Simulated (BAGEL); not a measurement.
**CH3GaOS (SMILES O=[C](S)[GaH2]) at HF/6-31G(d) (density fitting with qzvpp-jkfit, spherical functions)**

Aim: the vertical ionisation energy of CH3GaOS at HF/6-31G* (density fitting with qzvpp-jkfit, spherical functions), from 2 runs. 

The results are computed with BAGEL 1.2.2.

4 further runs of the same task are left out: 4 that didn't finish.

## 1. Starting point

CH3GaOS has 7 atoms, charge 0, and is taken as a singlet. As SMILES, `O=[C](S)[GaH2]`. The coordinates come from a PBE0-D4/def2-TZVP relaxation. This is one conformer, not always the lowest.

Bond lengths: O1–C2 1.199 Å, C2–S3 1.805 Å, C2–Ga4 2.036 Å, S3–H5 1.342 Å, Ga4–H6 1.561 Å, Ga4–H7 1.571 Å. Angles: O1–C2–S3 119.6°, O1–C2–Ga4 122.8°, S3–C2–Ga4 117.6°, C2–S3–H5 95.5°, C2–Ga4–H6 117.8°, C2–Ga4–H7 117.2°, H6–Ga4–H7 125.0°.

## 2. The energy at HF/6-31G(d) (density fitting with qzvpp-jkfit, spherical functions)

The input, input.json:

```json
{ "bagel": [

{
  "title": "molecule",
  "basis": "6-31gs.json",
  "df_basis": "qzvpp-jkfit",
  "angstrom": true,
  "geometry": [
    { "atom": "O", "xyz": [   -0.090300,   -1.431300,    1.551400 ] },
    { "atom": "C", "xyz": [    0.259800,   -0.684900,    0.681500 ] },
    { "atom": "S", "xyz": [    2.006300,   -0.594300,    0.234300 ] },
    { "atom": "Ga", "xyz": [   -1.037400,    0.508800,   -0.336800 ] },
    { "atom": "H", "xyz": [    1.845000,    0.330800,   -0.725100 ] },
    { "atom": "H", "xyz": [   -2.548600,    0.436200,    0.047900 ] },
    { "atom": "H", "xyz": [   -0.434800,    1.434700,   -1.453300 ] }
  ]
},
{ "title": "hf" },
{ "title": "print", "file": "orbitals.molden", "orbitals": true }

]}
```

The basis set 6-31G* is read from a file made from the Basis Set Exchange's data (not shown).

The run is started by

```sh
$ BAGEL_NUM_THREADS=1 BAGEL input.json > input.out
```

The log of the run:

```text
* using 1 threads per process

  ===============================================================
  ===============================================================

  *** Geometry ***

  { "atom" : "O", "xyz" : [     -0.170642,     -2.704765,      2.931721 ] },
  { "atom" : "C", "xyz" : [      0.490951,     -1.294273,      1.287848 ] },
  { "atom" : "S", "xyz" : [      3.791358,     -1.123064,      0.442763 ] },
  { "atom" : "Ga", "xyz" : [     -1.960402,      0.961493,     -0.636460 ] },
  { "atom" : "H", "xyz" : [      3.486545,      0.625121,     -1.370240 ] },
  { "atom" : "H", "xyz" : [     -4.816156,      0.824299,      0.090518 ] },
  { "atom" : "H", "xyz" : [     -0.821653,      2.711190,     -2.746339 ] },

  Number of auxiliary basis functions:      600

  Since a DF basis is specified, we compute 2- and 3-index integrals:
    o Being stored without compression. Storage requirement is 0.034 GB

  Number of basis functions:       84
  Number of electrons      :       64

    * METHOD: MOLECULE                             0.37

  *** RHF ***

  === Nuclear Repulsion ===
   293.6396644572

      * DIIS with orbital gradients will be used.

  === RHF iteration (6-31gs.json) ===
      0      -2434.67481059          0.01924438           0.11
      1      -2434.75461582          0.01810211           0.10
      2      -2434.90337631          0.00166483           0.10
      3      -2434.90724505          0.00072645           0.15
      4      -2434.90783039          0.00031344           0.11
      5      -2434.90805888          0.00014333           0.11
      6      -2434.90810143          0.00006295           0.10
      7      -2434.90810869          0.00001541           0.10
      8      -2434.90810887          0.00000923           0.10
      9      -2434.90810893          0.00000281           0.10
     10      -2434.90810894          0.00000125           0.10
     11      -2434.90810894          0.00000051           0.10
     12      -2434.90810894          0.00000023           0.10
     13      -2434.90810894          0.00000011           0.12
     14      -2434.90810894          0.00000005           0.11
     15      -2434.90810894          0.00000003           0.10
     16      -2434.90810894          0.00000001           0.10
     17      -2434.90810894          0.00000001           0.10
    * SCF iteration converged.

    * Permanent dipole moment:
           (    0.355054,    -0.974598,     0.972961) a.u.

    * METHOD: HF                                   2.22

    * METHOD: PRINT                                0.01

  ===============================================================
```

Run time: 2.9 s. Hardware: 1 thread of Arm Neoverse V2, shared host; peak memory 0.15 GiB.

## 3. The doublet cation, same level

The input, job.json:

```json
{ "bagel": [

{
  "title": "molecule",
  "basis": "6-31gs.json",
  "df_basis": "qzvpp-jkfit",
  "angstrom": true,
  "geometry": [
    { "atom": "O", "xyz": [      -0.090300,      -1.431300,       1.551400 ] },
    { "atom": "C", "xyz": [       0.259800,      -0.684900,       0.681500 ] },
    { "atom": "S", "xyz": [       2.006300,      -0.594300,       0.234300 ] },
    { "atom": "Ga", "xyz": [      -1.037400,       0.508800,      -0.336800 ] },
    { "atom": "H", "xyz": [       1.845000,       0.330800,      -0.725100 ] },
    { "atom": "H", "xyz": [      -2.548600,       0.436200,       0.047900 ] },
    { "atom": "H", "xyz": [      -0.434800,       1.434700,      -1.453300 ] }
  ]
},

{ "title": "uhf", "charge": 1, "nopen": 1 },

{ "title": "print", "file": "orbitals.molden", "orbitals": true }

]}
```

The basis set 6-31G* is read from a file made from the Basis Set Exchange's data (not shown).

The run is started by

```sh
$ BAGEL_NUM_THREADS=1 BAGEL job.json > job.out
```

The log of the run:

```text
* using 1 threads per process

  ===============================================================
  ===============================================================

  *** Geometry ***

  { "atom" : "O", "xyz" : [     -0.170642,     -2.704765,      2.931721 ] },
  { "atom" : "C", "xyz" : [      0.490951,     -1.294273,      1.287848 ] },
  { "atom" : "S", "xyz" : [      3.791358,     -1.123064,      0.442763 ] },
  { "atom" : "Ga", "xyz" : [     -1.960402,      0.961493,     -0.636460 ] },
  { "atom" : "H", "xyz" : [      3.486545,      0.625121,     -1.370240 ] },
  { "atom" : "H", "xyz" : [     -4.816156,      0.824299,      0.090518 ] },
  { "atom" : "H", "xyz" : [     -0.821653,      2.711190,     -2.746339 ] },

  Number of auxiliary basis functions:      600

  Since a DF basis is specified, we compute 2- and 3-index integrals:
    o Being stored without compression. Storage requirement is 0.034 GB

  Number of basis functions:       84
  Number of electrons      :       64

    * METHOD: MOLECULE                             0.37

  *** Open-shell HF ***

  === Nuclear Repulsion ===
   293.6396644572

      * DIIS with orbital gradients will be used.

  === UHF iteration (6-31gs.json) ===
      0      -2434.31509269          0.04139713           0.23
      1      -2434.34592699          0.04726445           0.27
      2      -2434.37925460          0.04227324           0.21
      3      -2434.59605098          0.00235056           0.21
      4      -2434.60100553          0.00169022           0.22
      5      -2434.60407286          0.00154846           0.22
      6      -2434.60705588          0.00132131           0.22
      7      -2434.61212273          0.00053675           0.22
      8      -2434.61246786          0.00033345           0.21
      9      -2434.61263436          0.00008253           0.22
     10      -2434.61264888          0.00005394           0.22
     11      -2434.61265926          0.00002262           0.24
     12      -2434.61266162          0.00001250           0.23
     13      -2434.61266336          0.00000634           0.21
     14      -2434.61266421          0.00000296           0.22
     15      -2434.61266451          0.00000152           0.22
     16      -2434.61266459          0.00000088           0.22
     17      -2434.61266463          0.00000058           0.22
     18      -2434.61266464          0.00000043           0.21
     19      -2434.61266465          0.00000024           0.22
     20      -2434.61266465          0.00000014           0.22
     21      -2434.61266465          0.00000009           0.21
     22      -2434.61266465          0.00000006           0.22
     23      -2434.61266465          0.00000003           0.21
     24      -2434.61266465          0.00000002           0.21
     25      -2434.61266465          0.00000002           0.22
     26      -2434.61266465          0.00000001           0.21
     27      -2434.61266465          0.00000001           0.22
     28      -2434.61266465          0.00000001           0.21
    * SCF iteration converged.

    * S^2 (UHF) is 0.7950

    * Permanent dipole moment:
           (   -0.460266,    -0.148026,     0.251255) a.u.

    * METHOD: UHF                                  6.65

    * METHOD: PRINT                                0.01

  ===============================================================
```

Run time: 7.5 s. Hardware: 1 thread of Arm Neoverse V2, shared host; peak memory 0.15 GiB.

## 4. Outcome

Level: HF/6-31G* (density fitting with qzvpp-jkfit, spherical functions).

| quantity | value |
| --- | --- |
| singlet CH3GaOS: total energy | -2434.90811 Eh |
| singlet CH3GaOS: dipole moment | 3.61 D |
| singlet CH3GaOS: HOMO energy | -9.88 eV |
| singlet CH3GaOS: LUMO energy | 0.19 eV |
| singlet CH3GaOS: HOMO–LUMO gap | 10.07 eV |
| doublet cation: total energy | -2434.61266 Eh |
| doublet cation: ⟨S²⟩ | 0.795 |
| vertical ionisation energy (to the doublet cation) | 8.039 eV |

In words: The vertical ionisation energy comes to 8.04 eV (776 kJ/mol). −ε(HOMO) before ionisation, 9.88 eV, is 1.84 eV above this ionisation energy.
